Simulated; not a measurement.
# Ga2SeS: one candidate of a structure search, part 2 of 2

Aim: relax a trial structure of Ga2SeS and see where it ends.

DFT PBE, scalar-relativistic, plane waves, PAW.

### Step 4. Final relaxation

The end of the coarse run is made exact in the group found at a tolerance of 0.06 Å and reduced to its primitive cell.

input.yaml

```yaml
crystal:
  lattice:
    - [5.1852583523, 0.0, 0.0]
    - [0.0, 5.1852583523, 0.0]
    - [0.0, 0.0, 5.0274065078]
  atoms:
    - { symbol: Ga, position: [0.5, 0.0, 0.5] }
    - { symbol: Ga, position: [0.0, 0.5, 0.5] }
    - { symbol: Se, position: [0.0, 0.0, 0.5] }
    - { symbol: S, position: [0.5, 0.5, 0.5] }
basis:
  ecutwfc: 420
kpoints:
  mp_grid: { grid: [10, 10, 10] }
hamiltonian:
  xc: pbe
scf:
  occupations: { method: gaussian, width: 0.1 }
output:
  forces: true
  stress: true
  eigenvalues: true
  write_density: true
  write_potential: true
  elf: true
  volumetric_format: npy
relax:
  adjacent_minimum: "off"
  f_tol: 0.01
  max_steps: 80
  cell: { stress_tol: 0.05 }
```

On the command line:

```bash
$ dft run input.yaml --threads 1 --pin off --max-ram 2560MiB --backend cpu --events-out ev --progress --plain --runs-dir out
```

Standard output:

```text
Warning: RAYON_NUM_THREADS=1 ignored (pool sized by the plan → 1); use --threads N
[... 10 set-up lines as earlier in the session ...]
Crystal: 4 atoms, lattice volume = 135.171 Å³
Basis set: ecut = 420 eV, 2657 PW (Γ), exchange–correlation on 72×72×72 points (8 copies of the dense FFT grid, shifted against one another)
Bands: 29, of which v1, the nominal top of the filled ones, is band 24 counted from 1 (23 counted from 0)
[... 1 set-up line as earlier in the session ...]
Space group: P4/mmm (ITA 123), of the structure as read, at distance tolerance 5.1e-5 Å
k-points: 126 of 1000
[... 10 set-up lines as earlier in the session ...]
SCF iter   1: F=—  HF=-13937.878481 eV  |F-HF|=—  |Δ(HF+E_count)|=         —  Δρ=2.36e-3  dr2=1.17e-2  ethr=1.77e-3  ⟨swp⟩=5.6  Hψ=14946  notcnv=0
preconditioner: auto → LDOS  [metal: Δε(μ)=0.022 eV  Ē_g=13.444 eV  σ=0.100 eV  W_gap=0.12  n_scr=26 (ndim 8)  ℏωp=19.7 eV  f_vac=0.314  D(μ)=1.79/eV (n_scr^D=6)  β→1.0]
SCF iter   2: F=—  HF=-13937.874193 eV  |F-HF|=—  |Δ(HF+E_count)|=   4.29e-3  Δρ=9.49e-4  dr2=7.79e-4  ethr=2.44e-5  ⟨swp⟩=2.0  Hψ=6293  notcnv=0  defer=19
SCF iter   3: F=—  HF=-13937.874234 eV  |F-HF|=—  |Δ(HF+E_count)|=   4.04e-5  Δρ=3.05e-4  dr2=1.73e-4  ethr=1.62e-6  ⟨swp⟩=2.0  Hψ=5970  notcnv=0  defer=19
SCF iter   4: F=—  HF=-13937.874148 eV  |F-HF|=—  |Δ(HF+E_count)|=   8.62e-5  Δρ=1.85e-4  dr2=2.63e-5  ethr=3.60e-7  ⟨swp⟩=2.0  Hψ=5919  notcnv=0  defer=19
SCF iter   5: F=—  HF=-13937.874214 eV  |F-HF|=—  |Δ(HF+E_count)|=   6.61e-5  Δρ=5.33e-5  dr2=2.42e-6  ethr=5.47e-8  ⟨swp⟩=2.0  Hψ=5854  notcnv=0  defer=19
SCF iter   6: F=—  HF=-13937.874213 eV  |F-HF|=—  |Δ(HF+E_count)|=   5.88e-7  Δρ=1.63e-5  dr2=2.24e-7  ethr=5.04e-9  ⟨swp⟩=2.0  Hψ=6594  notcnv=0  defer=19
SCF iter   7: F=-13937.874213 eV  HF=-13937.874213 eV  |F-HF|=6.03e-9  |Δ(HF+E_count)|=   9.17e-8  Δρ=2.87e-6  dr2=7.37e-9  ethr=2.08e-10  ⟨swp⟩=10.4  Hψ=26649  notcnv=0
SCF 1 converged in 7 iterations: F = -13937.874213 eV  dr2 = 7.37e-9
  Residual-converged pass: ⟨swp⟩=1.0  Hψ=4158  notcnv=0  max |occ|·‖R‖ = 7.1e-9 eV (tolerance 1.0e-8 eV)  dr2=7.37e-9  dr2_onsite=3.05e-9  max |Δocc| = 2.1e-10
relax step   1: F+E_penalty+E_count = -13937.87421303 eV  Δ(F+E_penalty+E_count) = +0.000e0 eV  max|allowed force component| = 2.619e-28 eV/Å  Δτ_max = 0.0000 Å  P = -0.681 GPa  Ω = 135.171 Å³  (7 SCF iters, dr2 threshold 1.00e-7 eV, accepted)
Crystal: 4 atoms, lattice volume = 133.890 Å³
Basis set: ecut = 420 eV, 2569 PW (Γ), exchange–correlation on 72×72×72 points (8 copies of the dense FFT grid, shifted against one another)
[... 2 set-up lines as earlier in the session ...]
iter 1 solved again at ethr=1.56e-6 eV; its pass at ethr=3.10e-3 eV (dr2=7.47e-4 eV) is discarded
SCF iter   1: F=—  HF=-13937.882201 eV  |F-HF|=—  |Δ(HF+E_count)|=         —  Δρ=5.57e-4  dr2=7.34e-4  ethr=1.56e-6  ⟨swp⟩=2.5  Hψ=20198  notcnv=0
preconditioner: auto → LDOS  [metal: Δε(μ)=0.026 eV  Ē_g=13.563 eV  σ=0.100 eV  W_gap=0.14  n_scr=26 (ndim 8)  ℏωp=19.8 eV  f_vac=0.315  D(μ)=1.51/eV (n_scr^D=6)  β→1.0]
SCF iter   2: F=—  HF=-13937.881946 eV  |F-HF|=—  |Δ(HF+E_count)|=   2.55e-4  Δρ=1.49e-4  dr2=2.48e-5  ethr=1.53e-6  ⟨swp⟩=2.0  Hψ=4790  notcnv=0
SCF iter   3: F=—  HF=-13937.882035 eV  |F-HF|=—  |Δ(HF+E_count)|=   8.87e-5  Δρ=7.96e-5  dr2=5.64e-6  ethr=5.17e-8  ⟨swp⟩=2.0  Hψ=6448  notcnv=0
SCF iter   4: F=-13937.882028 eV  HF=-13937.882028 eV  |F-HF|=1.11e-7  |Δ(HF+E_count)|=   6.53e-6  Δρ=1.33e-5  dr2=1.70e-7  ethr=8.33e-10  ⟨swp⟩=8.0  Hψ=28627  notcnv=0
SCF 2 converged in 4 iterations: F = -13937.882028 eV  dr2 = 1.70e-7
relax step   2: F+E_penalty+E_count = -13937.88202822 eV  Δ(F+E_penalty+E_count) = -7.815e-3 eV  max|allowed force component| = 1.212e-28 eV/Å  Δτ_max = 0.0000 Å  P = +0.017 GPa  Ω = 133.890 Å³  energy of the carried Pulay correction = +1.427e-4 eV  (4 SCF iters, dr2 threshold 4.00e-7 eV, accepted)
Crystal: 4 atoms, lattice volume = 134.412 Å³
Basis set: ecut = 420 eV, 2577 PW (Γ), exchange–correlation on 72×72×72 points (8 copies of the dense FFT grid, shifted against one another)
iter 1 solved again at ethr=1.23e-7 eV; its pass at ethr=3.10e-3 eV (dr2=5.89e-5 eV) is discarded
SCF iter   1: F=—  HF=-13937.882469 eV  |F-HF|=—  |Δ(HF+E_count)|=         —  Δρ=1.86e-4  dr2=5.27e-5  ethr=1.23e-7  ⟨swp⟩=3.0  Hψ=20457  notcnv=0
preconditioner: auto → LDOS  [metal: Δε(μ)=0.025 eV  Ē_g=13.551 eV  σ=0.100 eV  W_gap=0.14  n_scr=26 (ndim 8)  ℏωp=19.7 eV  f_vac=0.319  D(μ)=1.50/eV (n_scr^D=6)  β→1.0]
SCF iter   2: F=—  HF=-13937.882557 eV  |F-HF|=—  |Δ(HF+E_count)|=   8.78e-5  Δρ=1.01e-4  dr2=7.97e-6  ethr=1.10e-7  ⟨swp⟩=2.0  Hψ=6046  notcnv=0
SCF iter   3: F=—  HF=-13937.882553 eV  |F-HF|=—  |Δ(HF+E_count)|=   3.75e-6  Δρ=3.80e-5  dr2=1.82e-6  ethr=1.66e-8  ⟨swp⟩=2.0  Hψ=6660  notcnv=0
SCF iter   4: F=—  HF=-13937.882552 eV  |F-HF|=—  |Δ(HF+E_count)|=   1.55e-6  Δρ=9.89e-6  dr2=2.13e-7  ethr=3.79e-9  ⟨swp⟩=2.0  Hψ=5897  notcnv=0
SCF iter   5: F=-13937.882552 eV  HF=-13937.882552 eV  |F-HF|=3.58e-8  |Δ(HF+E_count)|=   5.61e-8  Δρ=3.65e-6  dr2=1.76e-8  ethr=1.03e-10  ⟨swp⟩=8.8  Hψ=26698  notcnv=0
SCF 3 converged in 5 iterations: F = -13937.882552 eV  dr2 = 1.76e-8
relax step   3: F+E_penalty+E_count = -13937.88255185 eV  Δ(F+E_penalty+E_count) = -5.236e-4 eV  max|allowed force component| = 6.686e-29 eV/Å  Δτ_max = 0.0000 Å  P = +0.076 GPa  Ω = 134.412 Å³  energy of the carried Pulay correction = +8.898e-5 eV  (5 SCF iters, dr2 threshold 4.96e-8 eV, accepted)
[... 11 lines left out ...]
relax step   4: F+E_penalty+E_count = -13937.88473642 eV  Δ(F+E_penalty+E_count) = -2.185e-3 eV  max|allowed force component| = 1.627e-29 eV/Å  Δτ_max = 0.0000 Å  P = +0.201 GPa  Ω = 138.725 Å³  energy of the carried Pulay correction = -3.502e-4 eV  (6 SCF iters, dr2 threshold 4.29e-8 eV, accepted)
[... 11 lines left out ...]
relax step   5: F+E_penalty+E_count = -13937.88588865 eV  Δ(F+E_penalty+E_count) = -1.152e-3 eV  max|allowed force component| = 6.538e-29 eV/Å  Δτ_max = 0.0000 Å  P = +0.153 GPa  Ω = 143.777 Å³  energy of the carried Pulay correction = -8.488e-4 eV  (6 SCF iters, dr2 threshold 1.73e-7 eV, accepted)
[... 11 lines left out ...]
relax step   6: F+E_penalty+E_count = -13937.88601709 eV  Δ(F+E_penalty+E_count) = -1.284e-4 eV  max|allowed force component| = 1.642e-29 eV/Å  Δτ_max = 0.0000 Å  P = +0.046 GPa  Ω = 145.862 Å³  energy of the carried Pulay correction = -1.050e-3 eV  (6 SCF iters, dr2 threshold 1.22e-7 eV, accepted)
[... 11 lines left out ...]
relax step   7: F+E_penalty+E_count = -13937.88610974 eV  Δ(F+E_penalty+E_count) = -9.265e-5 eV  max|allowed force component| = 5.004e-30 eV/Å  Δτ_max = 0.0000 Å  P = +0.004 GPa  Ω = 145.444 Å³  energy of the carried Pulay correction = -1.011e-3 eV  (6 SCF iters, dr2 threshold 1.39e-8 eV, accepted)
Basis set: ecut = 420 eV, 2875 PW (Γ), exchange–correlation on 72×72×80 points (8 copies of the dense FFT grid, shifted against one another)
Initial wavefunctions: pseudopotential atomic-orbital guess (no wavefunctions were taken with the density)
iter 1 solved again at ethr=9.00e-7 eV; its pass at ethr=3.10e-3 eV (dr2=4.32e-4 eV) is discarded
SCF iter   1: F=—  HF=-13937.870020 eV  |F-HF|=—  |Δ(HF+E_count)|=         —  Δρ=8.95e-4  dr2=3.63e-4  ethr=9.00e-7  ⟨swp⟩=2.3  Hψ=22850  notcnv=0
preconditioner: auto → LDOS  [metal: Δε(μ)=0.014 eV  Ē_g=13.482 eV  σ=0.100 eV  W_gap=0.08  n_scr=26 (ndim 8)  ℏωp=19.0 eV  f_vac=0.360  D(μ)=1.57/eV (n_scr^D=6)  β→1.0]
SCF iter   2: F=—  HF=-13937.887435 eV  |F-HF|=—  |Δ(HF+E_count)|=   1.74e-2  Δρ=3.28e-4  dr2=4.35e-4  ethr=7.56e-7  ⟨swp⟩=3.4  Hψ=6334  notcnv=0  defer=2
SCF iter   3: F=—  HF=-13937.886030 eV  |F-HF|=—  |Δ(HF+E_count)|=   1.41e-3  Δρ=1.63e-4  dr2=7.77e-5  ethr=7.56e-7  ⟨swp⟩=2.0  Hψ=4268  notcnv=0  defer=2
SCF iter   4: F=—  HF=-13937.887315 eV  |F-HF|=—  |Δ(HF+E_count)|=   1.28e-3  Δρ=6.77e-5  dr2=1.83e-5  ethr=1.62e-7  ⟨swp⟩=2.0  Hψ=4508  notcnv=0  defer=2
SCF iter   5: F=—  HF=-13937.887454 eV  |F-HF|=—  |Δ(HF+E_count)|=   1.39e-4  Δρ=3.13e-5  dr2=1.81e-6  ethr=3.81e-8  ⟨swp⟩=2.0  Hψ=6016  notcnv=0  defer=2
SCF iter   6: F=—  HF=-13937.887458 eV  |F-HF|=—  |Δ(HF+E_count)|=   4.87e-6  Δρ=3.89e-6  dr2=6.06e-8  ethr=3.78e-9  ⟨swp⟩=2.0  Hψ=6034  notcnv=0  defer=2
SCF iter   7: F=—  HF=-13937.887458 eV  |F-HF|=—  |Δ(HF+E_count)|=   8.61e-8  Δρ=1.82e-6  dr2=9.93e-9  ethr=1.26e-10  ⟨swp⟩=2.0  Hψ=6666  notcnv=0  defer=2
SCF iter   8: F=—  HF=-13937.887458 eV  |F-HF|=—  |Δ(HF+E_count)|=  7.22e-10  Δρ=4.29e-7  dr2=4.39e-10  ethr=2.07e-11  ⟨swp⟩=2.1  Hψ=4857  notcnv=0  defer=2
SCF iter   9: F=-13937.887458 eV  HF=-13937.887458 eV  |F-HF|=3.64e-12  |Δ(HF+E_count)|=  7.93e-10  Δρ=5.68e-8  dr2=1.41e-11  ethr=1.00e-12  ⟨swp⟩=5.1  Hψ=18488  notcnv=0
SCF 8 converged in 9 iterations: F = -13937.887458 eV  dr2 = 1.41e-11
relax step   8: F+E_penalty+E_count = -13937.88745847 eV  Δ(F+E_penalty+E_count) = -1.349e-3 eV  max|allowed force component| = 4.807e-30 eV/Å  Δτ_max = 0.0000 Å  P = +0.014 GPa  Ω = 145.444 Å³  stress off target by 3.15e-2 GPa  SCF on the basis re-selected at this cell (its energy is not comparable with the rows above)  (9 SCF iters)
basis re-selected at this cell: Δ(F+E_penalty+E_count) = -1.349e-3 eV, ΔP = +0.010 GPa vs the last step (what re-selecting the basis moved, of the pressure what is left beyond the Pulay correction that the steps carried, after the strain that the cell walked since its last selection, with what the two solves' SCF thresholds leave and, on support functions, any second-order correction that the steps lacked; it is no measure of the basis error at this ecutwfc). The dense FFT grid was sized anew with the basis: this SCF ran on 36×36×40 points, the steps before it on 36×36×36, so part of this shift can come from that change (see relax.cell in the input reference). This SCF's stress stands 3.15e-2 GPa from its target on what of the cell is left free (relax.cell.stress_tol is 5.00e-2 GPa) and its largest allowed force component is 4.81e-30 eV/Å (relax.f_tol is 1.00e-2 eV/Å): within both
SCF converged after 9 iterations
Free energy (F): -13937.887458 eV
Harris-Foulkes:  -13937.887458 eV  (|F-HF|=3.64e-12)
Internal energy: -13937.879830 eV  (E = F + TS)
E sigma→0 (E₀):  -13937.883644 eV
Entropy (-TS):   -0.007628 eV (-1.907 meV/atom)
Fermi energy:    3.402476 eV
--- Per-component energies (eV) ---
  E_band       = -737.458556
  E_kinetic    = 451.369431
  E_local      = -9400.716574  (includes V_loc(G=0)·N_el)
  E_nonlocal   = 279.315769
  E_hartree    = 4415.607966
  E_xc         = -337.964837
  E_vxc        = -298.791928  (∫ρ·V_xc dr)
  E_paw        = -6484.063801  (= ΣΔE_a)
  E_vpaw       = -599.850524  (= ΣTr[D̂ρ^β])
  E_aug_tail   = -0.000817  (compensation charges beyond the density's cutoff)
  E_ewald      = -2861.426966
  E_smearing   = -0.007628  (= −TS)
  E_closure    = -0.000000  (closes the sum)
  Σ components = -13937.887458   (vs F -13937.887458, Δ=0.00e0)
--- Forces (eV/Å), atoms counted from 1 ---
  atom   1  Ga    -0.00000000     0.00000000     0.00000000
  atom   2  Ga    -0.00000000     0.00000000     0.00000000
  atom   3  Se     0.00000000    -0.00000000     0.00000000
  atom   4  S      0.00000000     0.00000000     0.00000000
  max |Σ_I F_I| component: 6.02e-30 eV/Å
--- Stress (GPa, compression-positive) ---
        0.005342       0.000000       0.000000
        0.000000       0.005342       0.000000
        0.000000       0.000000       0.031494
  P = ⅓ Tr σ = 0.0141 GPa (0.141 kbar)
--- Band table (eV; the first three rows and the last of 126) ---
  k-point 0: bands = ["-44.9516", "-44.9479", "-44.8397", "-44.8397", "-44.8067", "-12.3766", "-12.2353", "-12.0892", "-12.0600", "-12.0600", "-12.0390", "-12.0390", "-11.9998", "-11.9849", "-11.9182", "-10.6467", "-8.8124", "-2.3223", "-2.3223", "-1.4073", "-0.2150", "0.3019", "0.3319", "0.3319", "1.5627", "6.0462", "6.2400", "7.3830", "8.0671"]
  k-point 1: bands = ["-44.9516", "-44.9479", "-44.8397", "-44.8397", "-44.8067", "-12.3765", "-12.2352", "-12.0891", "-12.0600", "-12.0600", "-12.0390", "-12.0390", "-11.9998", "-11.9849", "-11.9182", "-10.6457", "-8.8120", "-2.3208", "-2.3208", "-1.4034", "-0.2533", "0.3141", "0.3326", "0.3326", "1.5503", "6.1143", "6.1768", "7.4449", "8.0728"]
  k-point 2: bands = ["-44.9516", "-44.9479", "-44.8397", "-44.8397", "-44.8067", "-12.3764", "-12.2352", "-12.0890", "-12.0601", "-12.0601", "-12.0391", "-12.0391", "-11.9998", "-11.9849", "-11.9182", "-10.6431", "-8.8108", "-2.3168", "-2.3168", "-1.3932", "-0.3451", "0.3345", "0.3345", "0.3401", "1.5180", "6.0223", "6.2547", "7.6881", "8.0879"]
  k-point 125: bands = ["-44.9515", "-44.9479", "-44.8397", "-44.8397", "-44.8066", "-12.1261", "-12.1261", "-12.0715", "-12.0547", "-12.0475", "-12.0334", "-12.0334", "-12.0327", "-11.9590", "-11.9590", "-10.2539", "-9.6103", "-4.5799", "-4.5799", "0.7915", "0.8785", "1.6830", "1.6830", "3.8413", "3.8413", "5.8125", "5.8267", "5.8267", "6.0358"]
--- Relaxed structure (7 steps of the walk, 7 accepted, 1 SCFs on fresh bases) ---
  F+E_penalty+E_count = -13937.88745847 eV   max|allowed force component| = 4.807e-30 eV/Å   (the final SCF, on the basis selected at the relaxed cell)
  cell:  # Å, volume = 145.4438 Å³
    - [5.146935060555061, -2.4323494223172853e-35, 0.0]
    - [-2.4323494223172853e-35, 5.146935060555061, 0.0]
    - [0.0, 0.0, 5.49032186945901]
  atoms:
    - { symbol: Ga, position: [0.5, -1.7374233051870866e-35, 0.49999999999999994] }
    - { symbol: Ga, position: [-2.262147133184041e-34, 0.5, 0.49999999999999994] }
    - { symbol: Se, position: [7.182598396657346e-34, -1.970016769581913e-35, 0.49999999999999994] }
    - { symbol: S, position: [0.5, 0.5, 0.49999999999999994] }
```

Wall time 2.4 min (1 thread of Intel Xeon 6975P-C (Granite Rapids), shared host); peak memory 0.72 GiB.

The steps of the relaxation:

| step | E - E(step 1) (eV/cell) | largest force component (eV/Å) | pressure (GPa) | volume (Å³) |
| --- | --- | --- | --- | --- |
| 1 | 0.0000 | 0.0000 | -0.68 | 135.17 |
| 2 | -0.0078 | 0.0000 | 0.02 | 133.89 |
| 3 | -0.0083 | 0.0000 | 0.08 | 134.41 |
| 4 | -0.0105 | 0.0000 | 0.20 | 138.72 |
| 5 | -0.0117 | 0.0000 | 0.15 | 143.78 |
| 6 | -0.0118 | 0.0000 | 0.05 | 145.86 |
| 7 | -0.0119 | 0.0000 | 0.00 | 145.44 |
| 8 | -0.0132 | 0.0000 | 0.01 | 145.44 |

Step 1 is the start. Step 8 repeats the geometry before it on a plane-wave basis chosen anew for that cell, so its energy need not be comparable with the rows above.

|  | before | after | change |
| --- | --- | --- | --- |
| a (Å) | 5.185 | 5.147 | -0.7 % |
| b (Å) | 5.185 | 5.147 | -0.7 % |
| c (Å) | 5.027 | 5.490 | +9.2 % |
| volume (Å³/atom) | 33.79 | 36.36 | +7.6 % |
| shortest distance (Å) | 2.593 | 2.573 | -0.7 % |
| space group (0.01 Å) | P4/mmm | P4/mmm | same |

The run keeps the 16 symmetry operations of the start, so it could not have lowered the symmetry.

Density in a lattice plane of the grid's cell (edges 5.15 and 5.15 Å, at 0.500 of the third edge), which holds Ga and Se and S.

Values in e/Å³, 12 rows by 12 columns:
```
10.25  3.19  0.63  0.31  0.43  2.15  8.56  2.15  0.43  0.31  0.63  3.19
 0.92  0.63  0.30  0.16  0.20  0.41  0.60  0.41  0.20  0.16  0.30  0.63
 0.40  0.31  0.16  0.11  0.15  0.28  0.37  0.28  0.15  0.11  0.16  0.31
 0.62  0.43  0.20  0.15  0.28  0.59  0.80  0.59  0.28  0.15  0.20  0.43
 8.55  2.15  0.41  0.28  0.59  1.05  0.94  1.05  0.59  0.28  0.41  2.15
52.12  8.56  0.60  0.37  0.80  0.94  0.01  0.94  0.80  0.37  0.60  8.56
 8.55  2.15  0.41  0.28  0.59  1.05  0.94  1.05  0.59  0.28  0.41  2.15
 0.62  0.43  0.20  0.15  0.28  0.59  0.80  0.59  0.28  0.15  0.20  0.43
 0.40  0.31  0.16  0.11  0.15  0.28  0.37  0.28  0.15  0.11  0.16  0.31
 0.92  0.63  0.30  0.16  0.20  0.41  0.60  0.41  0.20  0.16  0.30  0.63
10.25  3.19  0.63  0.31  0.43  2.15  8.56  2.15  0.43  0.31  0.63  3.19
45.34 10.25  0.92  0.40  0.62  8.55 52.12  8.55  0.62  0.40  0.92 10.25
```
Columns run along the first of these edges and rows up along the second, over one cell in 12 and 12 even steps from the bottom left corner. Atoms in the plane (fractional): Ga at (0.50, 1.00), Ga at (1.00, 0.50), Se at (0.00, 1.00), S at (0.50, 0.50).

ELF in the same plane.

Ten even steps from '0' (0.03) to '9' (0.83):
```
236887643210001234678863
678886533321112333568887
988764322333333322346788
887642112233333221124678
665421012355655321012456
443321124678987642112334
333322247899999874222333
112333468997779986433321
001233589962126998533210
600233689950005998633200
001233589962126998533210
112333468997779986433321
333322247899999874222333
443321124678987642112334
665421012355655321012456
887642112233333221124678
988764322333333322346788
678886533321112333568887
236887643210001234678863
015898643200600234689851
```
Columns run along the first of these edges and rows up along the second, over one cell in 24 and 20 even steps from the bottom left corner. Atoms in the plane (fractional): Ga at (0.50, 1.00), Ga at (1.00, 0.50), Se at (0.00, 1.00), S at (0.50, 0.50).

Both are smooth fields of the valence electrons: close to the nuclei they are not physical.

Maxima of ELF outside the ion cores: 0.90 beside S, off the lines to its neighbours, 1.0 Å from S; 0.86 beside Se, off the lines to its neighbours, 1.0 Å from Se.

### Step 5. Second relaxation, mesh chosen anew

Edit input.yaml of step 4 so:

```diff
@@ -2,5 +2,5 @@
   lattice:
-    - [5.1852583523, 0.0, 0.0]
-    - [0.0, 5.1852583523, 0.0]
-    - [0.0, 0.0, 5.0274065078]
+    - [5.1469350606, 0.0, 0.0]
+    - [0.0, 5.1469350606, 0.0]
+    - [0.0, 0.0, 5.4903218695]
   atoms:
@@ -13,3 +13,3 @@
 kpoints:
-  mp_grid: { grid: [10, 10, 10] }
+  mp_grid: { grid: [10, 10, 8] }
 hamiltonian:
@@ -22,6 +22,2 @@
   eigenvalues: true
-  write_density: true
-  write_potential: true
-  elf: true
-  volumetric_format: npy
 relax:
```

On the command line:

```bash
$ dft run input.yaml --threads 1 --pin off --max-ram 2560MiB --backend cpu --events-out ev --progress --plain --runs-dir out
```

Standard output (excerpt; [...] marks lines left out):

```text
Warning: RAYON_NUM_THREADS=1 ignored (pool sized by the plan → 1); use --threads N
[...]
[... 5 set-up lines as earlier in the session ...]
[...]
Crystal: 4 atoms, lattice volume = 145.444 Å³
Basis set: ecut = 420 eV, 2875 PW (Γ), exchange–correlation on 72×72×80 points (8 copies of the dense FFT grid, shifted against one another)
Bands: 29, of which v1, the nominal top of the filled ones, is band 24 counted from 1 (23 counted from 0)
[... 1 set-up line as earlier in the session ...]
Space group: P4/mmm (ITA 123), of the structure as read, at distance tolerance 5.3e-5 Å
k-points: 105 of 800
[...]
  atom   3  Se     0.00000000     0.00000000     0.00000000
  atom   4  S      0.00000000    -0.00000000     0.00000000
[...]
--- Stress (GPa, compression-positive) ---
        0.005347       0.000000       0.000000
        0.000000       0.005347       0.000000
        0.000000       0.000000       0.031511
  P = ⅓ Tr σ = 0.0141 GPa (0.141 kbar)
--- Band table (eV; the first three rows and the last of 105) ---
[...]
--- Relaxed structure (1 steps of the walk, 1 accepted, 1 SCFs on fresh bases) ---
  F+E_penalty+E_count = -13937.88745768 eV   max|allowed force component| = 7.726e-29 eV/Å   (the final SCF, on the basis selected at the relaxed cell)
  cell:  # Å, volume = 145.4438 Å³
    - [5.1469350606, 0.0, 0.0]
    - [0.0, 5.1469350606, 0.0]
    - [0.0, 0.0, 5.4903218695]
  atoms:
    - { symbol: Ga, position: [0.49999999999999994, 0.0, 0.49999999999999994] }
    - { symbol: Ga, position: [0.0, 0.49999999999999994, 0.49999999999999994] }
    - { symbol: Se, position: [0.0, 0.0, 0.49999999999999994] }
    - { symbol: S, position: [0.49999999999999994, 0.49999999999999994, 0.49999999999999994] }
```

Wall time 25 s (1 thread of Intel Xeon 6975P-C (Granite Rapids), shared host); peak memory 0.67 GiB.

Relaxation path:

| step | energy from step 1 (eV/cell) | largest force component (eV/Å) | pressure (GPa) | volume (Å³) |
| --- | --- | --- | --- | --- |
| 1 | 0.0000 | 0.0000 | 0.01 | 145.44 |
| 2 | 0.0000 | 0.0000 | 0.01 | 145.44 |

Step 1 is the start. Step 2 repeats the geometry before it on a plane-wave basis chosen anew for that cell, so its energy need not be comparable with the rows above.

|  | before | after | change |
| --- | --- | --- | --- |
| a (Å) | 5.147 | 5.147 | 0.0 % |
| b (Å) | 5.147 | 5.147 | 0.0 % |
| c (Å) | 5.490 | 5.490 | 0.0 % |
| volume (Å³/atom) | 36.36 | 36.36 | 0.0 % |
| shortest distance (Å) | 2.573 | 2.573 | 0.0 % |
| space group (0.01 Å) | P4/mmm | P4/mmm | same |

Forces and stress were held to the start's 16 operations: a distortion of lower symmetry was not tested.

### Step 6. What came out

This closing draws on all 2 parts. Changes of volume or cell count from the first structure of part 1.

| quantity | value |
| --- | --- |
| symmetry at the end (tolerance 0.05 Å) | space group P4/mmm (No. 123) |
| conventional cell | a = 5.147 Å, b = 5.147 Å, c = 5.490 Å, α = 90.00°, β = 90.00°, γ = 90.00° |
| volume | 36.36 Å³/atom |
| energy over the elements | -0.18 eV/atom |
| gap on the mesh | none (metal) |

In words: The space group P4/mmm (No. 123) is kept, and the volume per atom grows by 60.1 % from the first guess. A negative formation energy is needed for stability but isn't enough; other structures and compounds were not set against it here. No finished test with a distortion of lower symmetry is shown, so the end may be a saddle point. Spin polarisation is off in the runs that give these values; a magnetic solution could lie lower. Layers here are held mostly by dispersion, which this level lacks, so their spacing and the stiffness across them are unreliable there.
